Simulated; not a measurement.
# SbTe2O3: from a guess to a relaxed structure, part 2 of 3

The task: take a trial cell of SbTe2O3 to zero force and stress.

DFT PBE, scalar-relativistic, plane waves, PAW. Earlier steps stand in the parts before.

### Step 3. Coarse relaxation

input.yaml reads:

```yaml
crystal:
  lattice:
    - [-2.45786533, 2.45786533, 3.34771023]
    - [2.45786533, -2.45786533, 3.34771023]
    - [2.45786533, 2.45786533, -3.34771023]
  atoms:
    - { symbol: Sb, position: [0.0, 0.0, 0.0] }
    - { symbol: Te, position: [0.75, 0.25, 0.5] }
    - { symbol: Te, position: [0.25, 0.75, 0.5] }
    - { symbol: O, position: [0.5, 0.0, 0.5] }
    - { symbol: O, position: [0.0, 0.5, 0.5] }
    - { symbol: O, position: [0.5, 0.5, 0.0] }
basis:
  ecutwfc: 420
kpoints:
  mp_grid: { grid: [6, 6, 6] }
hamiltonian:
  xc: pbe
scf:
  occupations: { method: gaussian, width: 0.1 }
  lower_state_search: "off"
output:
  forces: true
  stress: true
  eigenvalues: true
relax:
  adjacent_minimum: "off"
  f_tol: 0.04
  max_steps: 70
  cell: { stress_tol: 0.4 }
```

Launch:

```
$ dft run input.yaml --threads 1 --pin off --max-ram 2560MiB --backend cpu --events-out ev --progress --plain --runs-dir out
```

Log:

```text
Warning: RAYON_NUM_THREADS=1 ignored (pool sized by the plan → 1); use --threads N
Engine: dft, x86_64-unknown-linux-gnu
Pseudopotentials: kind: paw
Pseudopotential: Sb, paw, valence charge 15, recommended cutoff 420 eV (normal), Sb.paw
Pseudopotential: Te, paw, valence charge 16, recommended cutoff 420 eV (normal), Te.paw
Pseudopotential: O, paw, valence charge 6, recommended cutoff 420 eV (normal), O.paw
Functional definition: PBE
  parameter kappa = 0.804
  parameter beta = 0.06672455060314922
  exchange = pbe_x(kappa = kappa, mu = beta*pi^2/3)
  correlation = pbe_c(beta = beta)
Crystal: 6 atoms, lattice volume = 80.895 Å³
Basis set: ecut = 420 eV, 1575 PW (Γ), exchange–correlation on 72×72×72 points (8 copies of the dense FFT grid, shifted against one another)
Bands: 39, of which v1, the nominal top of the filled ones, is band 33 counted from 1 (32 counted from 0)
Symmetry: 16 space group operations
Space group: I4/mmm (ITA 139), of the structure as read, at distance tolerance 4.3e-5 Å
k-points: 30 of 216
Non-local potential: Sb, projectors of the file, l = 0: 2, l = 1: 2, l = 2: 2, l = 3: 2
Non-local potential: Te, projectors of the file, l = 0: 2, l = 1: 2, l = 2: 2, l = 3: 2
Non-local potential: O, projectors of the file, l = 0: 2, l = 1: 2, l = 2: 1
PAW form: soft (Blöchl's): semilocal exchange-correlation on the pseudo side does not see the compensation charge
PAW one-centre angular grid: Sb, 590 points (default); XC on 64 Gauss nodes
PAW one-centre angular grid: Te, 590 points (default); XC on 64 Gauss nodes
PAW one-centre angular grid: O, 110 points (default); XC on 64 Gauss nodes
Initial density: superposition of atomic densities (neutral atoms: chi_scale 0, normalization atom), corrected by the library's trained network
Initial wavefunctions: pseudopotential atomic-orbital guess
Functional: x = pbe(κ = 0.804, μ = 0.2195149727645171), c = pbe(β = 0.06672455060314922)
SCF iter   1: F=—  HF=-22124.962504 eV  |F-HF|=—  |Δ(HF+E_count)|=         —  Δρ=4.29e-2  dr2=2.25e0  ethr=1.77e-3  ⟨swp⟩=7.7  Hψ=5200  notcnv=0
preconditioner: auto → Kerker (q_TF=auto, 2.631 Å⁻¹)  [metal: Δε(μ)=0.005 eV  Ē_g=12.141 eV  σ=0.100 eV  W_gap=0.03  n_scr=26 (ndim 8)  ℏωp=24.4 eV  f_vac=0.000  D(μ)=5.33/eV (n_scr^D=58)]
SCF iter   2: F=—  HF=-22124.790487 eV  |F-HF|=—  |Δ(HF+E_count)|=   1.72e-1  Δρ=1.49e-2  dr2=3.15e-1  ethr=1.77e-3  ⟨swp⟩=1.6  Hψ=1436  notcnv=0  defer=18
SCF iter   3: F=—  HF=-22124.760259 eV  |F-HF|=—  |Δ(HF+E_count)|=   3.02e-2  Δρ=6.38e-3  dr2=3.16e-2  ethr=4.85e-4  ⟨swp⟩=1.3  Hψ=1143  notcnv=0  defer=28
SCF iter   4: F=—  HF=-22124.758161 eV  |F-HF|=—  |Δ(HF+E_count)|=   2.10e-3  Δρ=3.68e-3  dr2=1.91e-2  ethr=4.87e-5  ⟨swp⟩=2.0  Hψ=1730  notcnv=0  defer=33
SCF iter   5: F=—  HF=-22124.756774 eV  |F-HF|=—  |Δ(HF+E_count)|=   1.39e-3  Δρ=1.14e-3  dr2=1.90e-3  ethr=2.93e-5  ⟨swp⟩=1.0  Hψ=1237  notcnv=0  defer=34
SCF iter   6: F=—  HF=-22124.756604 eV  |F-HF|=—  |Δ(HF+E_count)|=   1.70e-4  Δρ=2.12e-4  dr2=8.03e-5  ethr=2.93e-6  ⟨swp⟩=1.0  Hψ=1135  notcnv=0  defer=34
SCF iter   7: F=—  HF=-22124.756594 eV  |F-HF|=—  |Δ(HF+E_count)|=   9.83e-6  Δρ=3.30e-5  dr2=1.80e-6  ethr=1.24e-7  ⟨swp⟩=2.2  Hψ=1403  notcnv=0  defer=34
SCF iter   8: F=—  HF=-22124.756594 eV  |F-HF|=—  |Δ(HF+E_count)|=   4.83e-8  Δρ=1.10e-5  dr2=1.33e-7  ethr=2.76e-9  ⟨swp⟩=2.1  Hψ=1626  notcnv=0  defer=34
SCF iter   9: F=-22124.756594 eV  HF=-22124.756594 eV  |F-HF|=8.95e-10  |Δ(HF+E_count)|=   9.47e-9  Δρ=1.85e-6  dr2=2.50e-9  ethr=1.54e-10  ⟨swp⟩=9.5  Hψ=4685  notcnv=0
SCF 1 converged in 9 iterations: F = -22124.756594 eV  dr2 = 2.50e-9
relax step   1: F+E_penalty+E_count = -22124.75659419 eV  Δ(F+E_penalty+E_count) = +0.000e0 eV  max|allowed force component| = 6.939e-18 eV/Å  Δτ_max = 0.0000 Å  P = +93.082 GPa  Ω = 80.895 Å³  (9 SCF iters, dr2 threshold 1.00e-7 eV, accepted)
Crystal: 6 atoms, lattice volume = 86.388 Å³
Basis set: ecut = 420 eV, 1687 PW (Γ), exchange–correlation on 72×72×72 points (8 copies of the dense FFT grid, shifted against one another)
Initial density: handed on by an earlier stage of this run
Initial wavefunctions: those handed on with the density
iter 1 solved again at ethr=6.93e-4 eV; its pass at ethr=3.10e-3 eV (dr2=4.51e-1 eV) is discarded
SCF iter   1: F=—  HF=-22129.545812 eV  |F-HF|=—  |Δ(HF+E_count)|=         —  Δρ=2.46e-2  dr2=4.48e-1  ethr=6.93e-4  ⟨swp⟩=1.0  Hψ=5702  notcnv=0
preconditioner: auto → Kerker (q_TF=auto, 2.602 Å⁻¹)  [metal: Δε(μ)=0.018 eV  Ē_g=11.336 eV  σ=0.100 eV  W_gap=0.10  n_scr=26 (ndim 8)  ℏωp=23.6 eV  f_vac=0.000  D(μ)=6.43/eV (n_scr^D=64)]
SCF iter   2: F=—  HF=-22129.479866 eV  |F-HF|=—  |Δ(HF+E_count)|=   6.59e-2  Δρ=1.07e-2  dr2=1.03e-1  ethr=6.90e-4  ⟨swp⟩=2.0  Hψ=1451  notcnv=0
SCF iter   3: F=—  HF=-22129.463490 eV  |F-HF|=—  |Δ(HF+E_count)|=   1.64e-2  Δρ=2.00e-3  dr2=6.37e-3  ethr=1.59e-4  ⟨swp⟩=2.0  Hψ=1715  notcnv=0
SCF iter   4: F=—  HF=-22129.462511 eV  |F-HF|=—  |Δ(HF+E_count)|=   9.78e-4  Δρ=4.80e-4  dr2=3.45e-4  ethr=9.80e-6  ⟨swp⟩=1.3  Hψ=1270  notcnv=0
SCF iter   5: F=—  HF=-22129.462453 eV  |F-HF|=—  |Δ(HF+E_count)|=   5.82e-5  Δρ=1.90e-4  dr2=4.00e-5  ethr=5.30e-7  ⟨swp⟩=2.0  Hψ=1671  notcnv=0
SCF iter   6: F=—  HF=-22129.462448 eV  |F-HF|=—  |Δ(HF+E_count)|=   5.17e-6  Δρ=4.67e-5  dr2=3.78e-6  ethr=6.15e-8  ⟨swp⟩=1.8  Hψ=1377  notcnv=0
SCF iter   7: F=-22129.462447 eV  HF=-22129.462447 eV  |F-HF|=3.13e-8  |Δ(HF+E_count)|=   5.90e-7  Δρ=1.37e-5  dr2=1.48e-7  ethr=9.23e-10  ⟨swp⟩=7.7  Hψ=5148  notcnv=0
SCF 2 converged in 7 iterations: F = -22129.462447 eV  dr2 = 1.48e-7
relax step   2: F+E_penalty+E_count = -22129.46244741 eV  Δ(F+E_penalty+E_count) = -4.706e0 eV  max|allowed force component| = 6.361e-18 eV/Å  Δτ_max = 0.0000 Å  P = +61.534 GPa  Ω = 86.388 Å³  energy of the carried Pulay correction = -1.506e-2 eV  (7 SCF iters, dr2 threshold 6.00e-7 eV, accepted)
Crystal: 6 atoms, lattice volume = 91.554 Å³
Basis set: ecut = 420 eV, 1833 PW (Γ), exchange–correlation on 72×72×72 points (8 copies of the dense FFT grid, shifted against one another)
iter 1 solved again at ethr=7.86e-4 eV; its pass at ethr=3.10e-3 eV (dr2=5.11e-1 eV) is discarded
SCF iter   1: F=—  HF=-22132.689874 eV  |F-HF|=—  |Δ(HF+E_count)|=         —  Δρ=2.40e-2  dr2=5.09e-1  ethr=7.86e-4  ⟨swp⟩=1.0  Hψ=5664  notcnv=0
preconditioner: auto → Kerker (q_TF=auto, 2.577 Å⁻¹)  [metal: Δε(μ)=0.072 eV  Ē_g=10.770 eV  σ=0.100 eV  W_gap=0.39  n_scr=26 (ndim 8)  ℏωp=23.0 eV  f_vac=0.000  D(μ)=6.49/eV (n_scr^D=64)]
SCF iter   2: F=—  HF=-22132.636603 eV  |F-HF|=—  |Δ(HF+E_count)|=   5.33e-2  Δρ=1.03e-2  dr2=1.14e-1  ethr=7.84e-4  ⟨swp⟩=2.0  Hψ=1303  notcnv=0
SCF iter   3: F=—  HF=-22132.622489 eV  |F-HF|=—  |Δ(HF+E_count)|=   1.41e-2  Δρ=2.06e-3  dr2=6.54e-3  ethr=1.75e-4  ⟨swp⟩=2.1  Hψ=1527  notcnv=0
SCF iter   4: F=—  HF=-22132.621632 eV  |F-HF|=—  |Δ(HF+E_count)|=   8.57e-4  Δρ=4.61e-4  dr2=3.47e-4  ethr=1.01e-5  ⟨swp⟩=1.5  Hψ=1325  notcnv=0  defer=2
SCF iter   5: F=—  HF=-22132.621595 eV  |F-HF|=—  |Δ(HF+E_count)|=   3.71e-5  Δρ=1.63e-4  dr2=3.64e-5  ethr=5.34e-7  ⟨swp⟩=2.1  Hψ=1505  notcnv=0  defer=3
SCF iter   6: F=—  HF=-22132.621590 eV  |F-HF|=—  |Δ(HF+E_count)|=   5.20e-6  Δρ=4.44e-5  dr2=3.99e-6  ethr=5.60e-8  ⟨swp⟩=2.5  Hψ=1780  notcnv=0  defer=3
SCF iter   7: F=-22132.621589 eV  HF=-22132.621589 eV  |F-HF|=2.11e-7  |Δ(HF+E_count)|=   3.28e-7  Δρ=1.80e-5  dr2=3.67e-7  ethr=9.23e-10  ⟨swp⟩=7.9  Hψ=5166  notcnv=0
SCF 3 converged in 7 iterations: F = -22132.621589 eV  dr2 = 3.67e-7
relax step   3: F+E_penalty+E_count = -22132.62158914 eV  Δ(F+E_penalty+E_count) = -3.159e0 eV  max|allowed force component| = 1.156e-18 eV/Å  Δτ_max = 0.0000 Å  P = +39.375 GPa  Ω = 91.554 Å³  energy of the carried Pulay correction = -2.822e-2 eV  (7 SCF iters, dr2 threshold 6.00e-7 eV, accepted)
[... from here on, the SCF cycles and remarks between the steps are left out ...]
relax step   4: F+E_penalty+E_count = -22134.65459642 eV  Δ(F+E_penalty+E_count) = -2.033e0 eV  max|allowed force component| = 3.614e-18 eV/Å  Δτ_max = 0.0000 Å  P = +22.824 GPa  Ω = 96.240 Å³  energy of the carried Pulay correction = -3.931e-2 eV  (7 SCF iters, dr2 threshold 6.00e-7 eV, accepted)
relax step   5: F+E_penalty+E_count = -22135.83112004 eV  Δ(F+E_penalty+E_count) = -1.177e0 eV  max|allowed force component| = 2.458e-18 eV/Å  Δτ_max = 0.0000 Å  P = +10.439 GPa  Ω = 99.949 Å³  energy of the carried Pulay correction = -4.740e-2 eV  (7 SCF iters, dr2 threshold 6.00e-7 eV, accepted)
relax step   6: F+E_penalty+E_count = -22136.42313432 eV  Δ(F+E_penalty+E_count) = -5.920e-1 eV  max|allowed force component| = 3.253e-18 eV/Å  Δτ_max = 0.0000 Å  P = +4.801 GPa  Ω = 98.662 Å³  energy of the carried Pulay correction = -4.305e-2 eV  (7 SCF iters, dr2 threshold 6.00e-7 eV, accepted)
relax step   7: F+E_penalty+E_count = -22136.50571681 eV  Δ(F+E_penalty+E_count) = -8.258e-2 eV  max|allowed force component| = 2.891e-18 eV/Å  Δτ_max = 0.0000 Å  P = -0.995 GPa  Ω = 100.486 Å³  energy of the carried Pulay correction = -4.678e-2 eV  (6 SCF iters, dr2 threshold 6.00e-7 eV, accepted)
relax step   8: F+E_penalty+E_count = -22136.50912978 eV  Δ(F+E_penalty+E_count) = -3.413e-3 eV  max|allowed force component| = 1.446e-18 eV/Å  Δτ_max = 0.0000 Å  P = -0.060 GPa  Ω = 99.877 Å³  energy of the carried Pulay correction = -4.536e-2 eV  (6 SCF iters, dr2 threshold 6.00e-7 eV, accepted)
relax step   9: F+E_penalty+E_count = -22137.20818345 eV  Δ(F+E_penalty+E_count) = -6.991e-1 eV  max|allowed force component| = 1.590e-18 eV/Å  Δτ_max = 0.0000 Å  P = +6.912 GPa  Ω = 99.877 Å³  stress off target by 1.70e1 GPa  SCF on the basis re-selected at this cell (its energy is not comparable with the rows above)  (7 SCF iters)
relax step  10: F+E_penalty+E_count = -22137.43087460 eV  Δ(F+E_penalty+E_count) = -2.227e-1 eV  max|allowed force component| = 7.228e-19 eV/Å  Δτ_max = 0.0000 Å  P = +2.448 GPa  Ω = 102.594 Å³  energy of the carried Pulay correction = -6.570e-3 eV  (6 SCF iters, dr2 threshold 6.00e-7 eV, accepted)
relax step  11: F+E_penalty+E_count = -22137.47321786 eV  Δ(F+E_penalty+E_count) = -4.234e-2 eV  max|allowed force component| = 1.156e-18 eV/Å  Δτ_max = 0.0000 Å  P = +0.573 GPa  Ω = 103.955 Å³  energy of the carried Pulay correction = -1.040e-2 eV  (6 SCF iters, dr2 threshold 6.00e-7 eV, accepted)
relax step  12: F+E_penalty+E_count = -22137.47799776 eV  Δ(F+E_penalty+E_count) = -4.780e-3 eV  max|allowed force component| = 4.337e-19 eV/Å  Δτ_max = 0.0000 Å  P = +0.135 GPa  Ω = 104.223 Å³  energy of the carried Pulay correction = -1.113e-2 eV  (6 SCF iters, dr2 threshold 6.00e-7 eV, accepted)
relax step  13: F+E_penalty+E_count = -22137.47804623 eV  Δ(F+E_penalty+E_count) = -4.847e-5 eV  max|allowed force component| = 1.590e-18 eV/Å  Δτ_max = 0.0000 Å  P = -0.005 GPa  Ω = 104.317 Å³  energy of the carried Pulay correction = -1.140e-2 eV  (6 SCF iters, dr2 threshold 4.15e-7 eV, accepted)
relax step  14: F+E_penalty+E_count = -22137.49755285 eV  Δ(F+E_penalty+E_count) = -1.951e-2 eV  max|allowed force component| = 3.614e-19 eV/Å  Δτ_max = 0.0000 Å  P = +0.118 GPa  Ω = 104.317 Å³  stress off target by 4.85e-1 GPa  SCF on the basis re-selected at this cell (its energy is not comparable with the rows above)  (6 SCF iters)
relax step  15: F+E_penalty+E_count = -22137.49806184 eV  Δ(F+E_penalty+E_count) = -5.090e-4 eV  max|allowed force component| = 1.735e-18 eV/Å  Δτ_max = 0.0000 Å  P = +0.030 GPa  Ω = 104.349 Å³  energy of the carried Pulay correction = -8.595e-5 eV  (6 SCF iters, dr2 threshold 5.89e-7 eV, accepted)
iter 1 solved again at ethr=3.39e-7 eV; its pass at ethr=3.10e-3 eV (dr2=2.20e-4 eV) is discarded
SCF iter   1: F=—  HF=-22137.498162 eV  |F-HF|=—  |Δ(HF+E_count)|=         —  Δρ=9.21e-5  dr2=2.35e-7  ethr=3.39e-7  ⟨swp⟩=3.0  Hψ=7963  notcnv=0
eigensolver tolerance schedule: the retry pair's looser diagonalisation over-reported the residual by 938.51 of it (diagonalisation noise at 0.11 of the residual, at the tolerance the schedule requests for it); recorded, not acted on — ethr = c·dr2/N_el stays at c = 1.0e-1
preconditioner: auto → Kerker (q_TF=auto, 2.521 Å⁻¹)  [metal: Δε(μ)=0.011 eV  Ē_g=9.240 eV  σ=0.100 eV  W_gap=0.06  n_scr=30 (ndim 8)  ℏωp=21.5 eV  f_vac=0.000  D(μ)=6.76/eV (n_scr^D=68)]
SCF iter   2: F=—  HF=-22137.498224 eV  |F-HF|=—  |Δ(HF+E_count)|=   6.18e-5  Δρ=4.67e-5  dr2=6.11e-8  ethr=3.61e-10  ⟨swp⟩=2.4  Hψ=2193  notcnv=0
iter 3 did not close the SCF: its close was put off for the readings that it lacked (scf_convergence_deferred on its scf_iter line)
SCF iter   3: F=-22137.498245 eV  HF=-22137.498244 eV  |F-HF|=3.55e-8  |Δ(HF+E_count)|=   2.02e-5  Δρ=2.18e-6  dr2=8.57e-10  ethr=9.41e-11  ⟨swp⟩=2.0  Hψ=1628  notcnv=0
iter 4 did not close the SCF: its close was put off for the readings that it lacked (scf_convergence_deferred on its scf_iter line)
SCF iter   4: F=-22137.498245 eV  HF=-22137.498245 eV  |F-HF|=1.46e-10  |Δ(HF+E_count)|=   3.57e-8  Δρ=3.59e-7  dr2=2.05e-10  ethr=1.32e-12  ⟨swp⟩=2.0  Hψ=2147  notcnv=0
iter 5 did not close the SCF: its close was put off for the readings that it lacked (scf_convergence_deferred on its scf_iter line)
SCF iter   5: F=-22137.498245 eV  HF=-22137.498245 eV  |F-HF|=0.00e0  |Δ(HF+E_count)|=  2.00e-10  Δρ=1.37e-7  dr2=4.26e-11  ethr=1.00e-12  ⟨swp⟩=1.0  Hψ=1170  notcnv=0
iter 6 did not close the SCF: its close was put off for the readings that it lacked (scf_convergence_deferred on its scf_iter line)
SCF iter   6: F=-22137.498245 eV  HF=-22137.498245 eV  |F-HF|=3.64e-12  |Δ(HF+E_count)|=  1.46e-11  Δρ=3.65e-8  dr2=2.31e-12  ethr=1.00e-12  ⟨swp⟩=1.0  Hψ=1170  notcnv=0
SCF iter   7: F=-22137.498245 eV  HF=-22137.498245 eV  |F-HF|=1.09e-11  |Δ(HF+E_count)|=  3.64e-12  Δρ=7.14e-9  dr2=1.08e-13  ethr=1.00e-12  ⟨swp⟩=1.1  Hψ=2494  notcnv=0
SCF 16 converged in 7 iterations: F = -22137.498245 eV  dr2 = 1.08e-13
relax step  16: F+E_penalty+E_count = -22137.49824450 eV  Δ(F+E_penalty+E_count) = -1.827e-4 eV  max|allowed force component| = 2.458e-18 eV/Å  Δτ_max = 0.0000 Å  P = +0.033 GPa  Ω = 104.349 Å³  stress off target by 6.61e-2 GPa  SCF on the basis re-selected at this cell (its energy is not comparable with the rows above)  (7 SCF iters)
basis re-selected at this cell: Δ(F+E_penalty+E_count) = -1.827e-4 eV, ΔP = +0.003 GPa vs the last step (what re-selecting the basis moved, of the pressure what is left beyond the Pulay correction that the steps carried, after the strain that the cell walked since its last selection, with what the two solves' SCF thresholds leave and, on support functions, any second-order correction that the steps lacked; it is no measure of the basis error at this ecutwfc). This SCF's stress stands 6.61e-2 GPa from its target on what of the cell is left free (relax.cell.stress_tol is 4.00e-1 GPa) and its largest allowed force component is 2.46e-18 eV/Å (relax.f_tol is 4.00e-2 eV/Å): within both
SCF converged after 7 iterations
Free energy (F): -22137.498245 eV
Harris-Foulkes:  -22137.498245 eV  (|F-HF|=1.09e-11)
Internal energy: -22137.464430 eV  (E = F + TS)
E sigma→0 (E₀):  -22137.481337 eV
Entropy (-TS):   -0.033814 eV (-5.636 meV/atom)
Fermi energy:    10.688929 eV
--- Per-component energies (eV) ---
  E_band       = -617.478217
  E_kinetic    = 1080.648867
  E_local      = -4345.369018  (includes V_loc(G=0)·N_el)
  E_nonlocal   = -116.008990
  E_hartree    = 2348.410968
  E_xc         = -605.243085
  E_vxc        = -582.567861  (∫ρ·V_xc dr)
  E_paw        = -14367.121283  (= ΣΔE_a)
  E_vpaw       = -1351.009583  (= ΣTr[D̂ρ^β])
  E_aug_tail   = 0.006435  (compensation charges beyond the density's cutoff)
  E_ewald      = -6132.788324
  E_smearing   = -0.033814  (= −TS)
  E_closure    = 0.000000  (closes the sum)
  Σ components = -22137.498245   (vs F -22137.498245, Δ=0.00e0)
--- Forces (eV/Å), atoms counted from 1 ---
  atom   1  Sb     0.00000000     0.00000000     0.00000000
  atom   2  Te    -0.00000000     0.00000000    -0.00000000
  atom   3  Te     0.00000000     0.00000000     0.00000000
  atom   4  O      0.00000000     0.00000000    -0.00000000
  atom   5  O      0.00000000    -0.00000000    -0.00000000
  atom   6  O     -0.00000000    -0.00000000     0.00000000
  max |Σ_I F_I| component: 6.07e-18 eV/Å
--- Stress (GPa, compression-positive) ---
        0.016319      -0.000000      -0.000000
       -0.000000       0.016319       0.000000
       -0.000000       0.000000       0.066141
  P = ⅓ Tr σ = 0.0329 GPa (0.329 kbar)
--- Band table (eV; the first three rows and the last of 30) ---
  k-point 0: bands = ["-27.4564", "-27.4380", "-27.3975", "-27.3975", "-27.3902", "-27.3902", "-27.2306", "-27.2171", "-27.2019", "-27.1852", "-19.4481", "-19.4284", "-19.3531", "-19.3531", "-19.3073", "-8.9214", "-8.0096", "-5.0208", "-1.2833", "-0.4886", "2.8015", "2.8796", "4.1668", "4.1668", "6.3461", "6.3461", "6.6813", "6.6813", "8.3613", "8.9827", "9.8461", "11.0519", "11.0519", "11.7148", "11.7632", "11.7632", "14.8768", "15.0391", "15.0391"]
  k-point 1: bands = ["-27.4545", "-27.4399", "-27.3977", "-27.3956", "-27.3921", "-27.3901", "-27.2249", "-27.2151", "-27.2037", "-27.1909", "-19.4450", "-19.4287", "-19.3534", "-19.3532", "-19.3063", "-8.8096", "-8.0858", "-5.1069", "-1.0966", "-0.8014", "1.6953", "2.9681", "4.6178", "5.5776", "5.9211", "6.5303", "6.5477", "7.3915", "8.6081", "9.5384", "10.1165", "10.1934", "10.6889", "10.7001", "11.2737", "12.0375", "14.3705", "14.7514", "15.0290"]
  k-point 2: bands = ["-27.4509", "-27.4440", "-27.3981", "-27.3960", "-27.3918", "-27.3898", "-27.2134", "-27.2111", "-27.2073", "-27.2020", "-19.4388", "-19.4292", "-19.3539", "-19.3535", "-19.3043", "-8.5620", "-8.2325", "-5.2926", "-1.3086", "-0.6506", "0.5140", "3.3565", "5.0165", "5.7358", "6.2726", "7.0900", "7.8568", "8.0533", "8.3091", "9.3299", "9.6960", "9.8528", "10.4132", "10.6427", "11.4491", "12.4821", "13.0326", "13.8416", "14.8015"]
  k-point 29: bands = ["-27.4533", "-27.4411", "-27.3972", "-27.3972", "-27.3905", "-27.3905", "-27.2306", "-27.2171", "-27.2019", "-27.1852", "-19.4481", "-19.4284", "-19.3527", "-19.3527", "-19.3073", "-8.7399", "-8.0923", "-5.0269", "-2.7642", "1.2835", "2.1823", "3.5567", "3.5567", "3.9429", "6.4651", "6.4651", "7.4334", "8.2272", "8.2272", "9.5766", "10.4418", "10.7445", "11.0401", "11.0401", "11.0559", "11.0559", "14.7131", "15.6887", "15.6887"]
--- Relaxed structure (13 steps of the walk, 13 accepted, 3 SCFs on fresh bases) ---
  F+E_penalty+E_count = -22137.49824450 eV   max|allowed force component| = 2.458e-18 eV/Å   (the final SCF, on the basis selected at the relaxed cell)
  cell:  # Å, volume = 104.3487 Å³
    - [-2.3954692366088874, 2.3954692366088874, 4.546170596161039]
    - [2.3954692366088874, -2.3954692366088874, 4.546170596161039]
    - [2.3954692366088874, 2.3954692366088874, -4.546170596161039]
  atoms:
    - { symbol: Sb, position: [1.1457377972820043e-35, -1.3368523028586726e-34, -1.1630044790176108e-34] }
    - { symbol: Te, position: [0.75, 0.2500000000000001, 0.49999999999999994] }
    - { symbol: Te, position: [0.2500000000000001, 0.75, 0.49999999999999994] }
    - { symbol: O, position: [0.5, -1.131041662497672e-33, 0.5] }
    - { symbol: O, position: [-1.8311086514447729e-34, 0.5, 0.5] }
    - { symbol: O, position: [0.5000000000000001, 0.5000000000000001, 1.3672695087589538e-34] }
```

It took 3.5 min on 1 thread of Intel Xeon at 2.50GHz (Skylake/Cascade Lake), shared host; peak memory 0.48 GiB.

Relaxation path:

| step | E - E(step 1) (eV/cell) | largest force component (eV/Å) | pressure (GPa) | volume (Å³) |
| --- | --- | --- | --- | --- |
| 1 | 0.0000 | 0.0000 | 93.08 | 80.90 |
| 2 | -4.7059 | 0.0000 | 61.53 | 86.39 |
| 3 | -7.8650 | 0.0000 | 39.37 | 91.55 |
| 4 | -9.8980 | 0.0000 | 22.82 | 96.24 |
| 5 | -11.0745 | 0.0000 | 10.44 | 99.95 |
| 6 | -11.6665 | 0.0000 | 4.80 | 98.66 |
| 7 | -11.7491 | 0.0000 | -1.00 | 100.49 |
| 8 | -11.7525 | 0.0000 | -0.06 | 99.88 |
| 9 | -12.4516 | 0.0000 | 6.91 | 99.88 |
| 10 | -12.6743 | 0.0000 | 2.45 | 102.59 |
| 11 | -12.7166 | 0.0000 | 0.57 | 103.95 |
| 12 | -12.7214 | 0.0000 | 0.13 | 104.22 |
| 13 | -12.7215 | 0.0000 | 0.00 | 104.32 |
| 14 | -12.7410 | 0.0000 | 0.12 | 104.32 |
| 15 | -12.7415 | 0.0000 | 0.03 | 104.35 |
| 16 | -12.7417 | 0.0000 | 0.03 | 104.35 |

Step 1 is the start. Steps 9, 14, 16 each repeat the geometry before them on a plane-wave basis chosen anew, so the energy can jump there without any move.

Lengths and angles in the start's conventional setting:

|  | before | after | change |
| --- | --- | --- | --- |
| a (Å) | 4.916 | 4.791 | -2.5 % |
| b (Å) | 4.916 | 4.791 | -2.5 % |
| c (Å) | 6.695 | 9.092 | +35.8 % |
| volume (Å³/atom) | 13.48 | 17.39 | +29.0 % |
| shortest distance (Å) | 1.674 | 2.273 | +35.8 % |
| space group (0.01 Å) | I4/mmm | I4/mmm | same |

Forces and stress were held to the start's 16 operations: a distortion of lower symmetry was not tested.

(Continued in part 3 of 3.)
